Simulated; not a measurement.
# CH6BClSi2: ladder of methods at one geometry from a Python script

The task is a ladder of methods at one geometry, for CH6BClSi2. SMILES: ClC1[SiH2]B[SiH2]1.

All numbers are computed with an electronic-structure code, driven from Python. The levels of theory stand in the script.

## (1) The structure

Bond lengths: Cl1–C2 1.714 Å, C2–Si3 1.830 Å, Si3–B4 1.904 Å, C2–Si5 1.852 Å, B4–Si5 1.975 Å, C2–H6 1.115 Å, Si3–H7 1.454 Å, Si3–H8 1.537 Å, B4–H9 1.218 Å, Si5–H10 1.438 Å, Si5–H11 1.474 Å. Angles (14 of 21 angles, heavy atoms first): Cl1–C2–Si3 110.6°, Cl1–C2–Si5 112.2°, Si3–C2–Si5 93.3°, C2–Si3–B4 91.1°, Si3–B4–Si5 87.3°, C2–Si5–B4 88.3°, Cl1–C2–H6 112.2°, Si3–C2–H6 114.1°, Si5–C2–H6 113.2°, C2–Si3–H7 114.6°, C2–Si3–H8 110.7°, B4–Si3–H7 115.8°, B4–Si3–H8 110.3°, Si3–B4–H9 136.3°.

The script holds or builds the structure itself.

## (2) The script

methods_ch6bclsi2.py

```python
"""CH6BClSi2 at several levels of theory."""

from pathlib import Path
import logging
import sys
import warnings

import dft
import numpy as np

logging.basicConfig(stream=sys.stdout, format="[%(levelname)s] %(message)s")
logger = logging.getLogger("run")
logger.setLevel(logging.INFO)

BASIS = "cc-pVDZ"

warnings.simplefilter("ignore", dft.DeckWarning)

geometry_ang = [
    ("Cl", [-0.5965, 2.3606, -0.4858]),
    ("C", [0.3778, 0.9501, -0.4897]),
    ("Si", [0.4957, 0.2463, 1.195]),
    ("B", [-0.3581, -1.3575, 0.6247]),
    ("Si", [-0.5252, -0.5225, -1.1572]),
    ("H", [1.3642, 1.1214, -0.9814]),
    ("H", [-0.2033, 1.0049, 2.2192]),
    ("H", [1.9607, -0.0329, 1.5656]),
    ("H", [-0.7808, -2.3674, 1.1578]),
    ("H", [0.2533, -1.2518, -2.1216]),
    ("H", [-1.9224, -0.2083, -1.5059]),
]
molecule = dft.Crystal.molecule()
for symbol, xyz in geometry_ang:
    molecule = molecule.atom(symbol, xyz)

setup = molecule.calculation().basis(gaussian=BASIS)

logger.info("functional    E (Ha)        dipole (D)   HOMO (eV)  LUMO (eV)")
for name in ["cam_b3lyp", "revpbe", "b3lyp", "pbe0"]:
    rep = setup.functional(name).forces().orbitals().run(threads=1, backend="cpu", runs_dir="runs").report
    lines = Path(rep["orbitals_path"]).read_text().splitlines()
    field_of = lambda key: [line.split("=")[1].strip() for line in lines if line.startswith(key)]
    orbitals = [(27.211386 * float(e), s, float(n)) for e, s, n in zip(field_of("Ene="), field_of("Spin="), field_of("Occup="))]
    homo = max(e for e, _, n in orbitals if n > 0.5)
    lumo = min(e for e, _, n in orbitals if n < 0.5)
    dipole = 4.803205 * np.linalg.norm(rep["charge_distribution"]["dipole_moment_e_ang"])
    logger.info(f"{name:10s} {rep['free_energy_ev'] / 27.211386246:14.6f} {dipole:9.3f} {homo:11.3f} {lumo:10.3f}")
```

## (3) Running it

Started as:

```
$ python methods_ch6bclsi2.py
```

Log:

```text
[INFO] functional    E (Ha)        dipole (D)   HOMO (eV)  LUMO (eV)
[INFO] cam_b3lyp    -1105.623486     1.275      -8.390     -1.766
[INFO] revpbe       -1105.424741     1.091      -5.928     -3.819
[INFO] b3lyp        -1105.707260     1.201      -6.901     -3.110
[INFO] pbe0         -1105.177089     1.239      -7.112     -3.009
```

It took 23 s on 1 thread of Arm Neoverse V2, shared host; peak memory 0.38 GiB.

## (4) The runs side by side

From the records of these 4 runs:

| run | functional | energy (eV) | SCF cycles | CPU time (s) |
| --- | --- | --- | --- | --- |
| 1 | cam_b3lyp | -30085.5477 | 17 | 6.7 |
| 2 | revpbe | -30080.1396 | 17 | 4.3 |
| 3 | b3lyp | -30087.8273 | 17 | 5.7 |
| 4 | pbe0 | -30073.4006 | 16 | 5.7 |

Totals under unlike functionals or potentials can't be compared directly.

The fields below are those of run 1.

## (5) Pictures from the orbitals

Orbitals, density, ELF and potential are computed afterwards from the orbital file.

Frontier orbitals at CAM-B3LYP/cc-pVDZ, with the share of their density that lies nearest to each atom:

| orbital | energy (eV) | lies on |
| --- | --- | --- |
| HOMO-1 | -8.68 | Cl1 49 %; C2 21 %; Si3, Si5 about 8 % each |
| HOMO | -8.39 | B4 38 %; Si3, Si5 about 13 % each; H8, H10 about 8 % each |
| LUMO | -1.77 | B4 57 %; H9 9 % |

ELF in a plane through or near 4 of the atoms.

Ten even steps from ' ' (0.00) to '@' (1.00):
```
                                                        
                                                        
                                                        
                    ..::--====--::..                    
                    ::--++**++++--::                    
                    ..--==++++==::..                    
                      ..==++++==..                      
                  ::==++++::::++++==::                  
          ..::::----**%%%%++==%%%%++::::::::..          
        ..::--==..++++::******++::##++..==--::..        
        ..::----..####==------::++****  ==--::..        
          ....::....::++@@##%%@@++::..::::..            
                ::##@@@@##..++++@@@@##::                
                ..++******==--****++==..                
                  ..--**@@@@@@@@##==..                  
                    ::##@@@@@@@@%%==..                  
                    ..**@@@@@@@@##--                    
                        --++++==..                      
                                                        
                                                        
```
The map spans 9.5 Å across and 10.6 Å up, centred on the molecule. Atoms in the plane (x, y in Å): C2 (0.0, 1.1), Si3 (1.3, -0.1), B4 (0.0, -1.5), Si5 (-1.4, -0.1).

On the surface of density 0.002 e/bohr³ the electrostatic potential runs from -0.60 V near Cl1 to 1.81 V near B4.

## (6) Results

| quantity | value |
| --- | --- |
| runs compared | 4 |
| HOMO-LUMO gap of the mean field (CAM-B3LYP/cc-pVDZ) | 6.62 eV |

In words: All 4 runs converged (16 to 17 cycles). The geometry is a force-field or estimated start, not a minimum of this method, and the basis set is short of its limit. A lower total doesn't mark the better method: functionals have no common bound, and MP2 and coupled cluster aren't variational. b3lyp holds the VWN-RPA fit, as in Gaussian; the form of ORCA and Turbomole is b3lyp5. Levels such as HOMO and LUMO are orbital energies: with these approximate functionals they aren't the ionisation energy and electron affinity, and their gap isn't the fundamental gap. For Al to Cl the sets with a tight d function, cc-pV(X+d)Z, are usual.
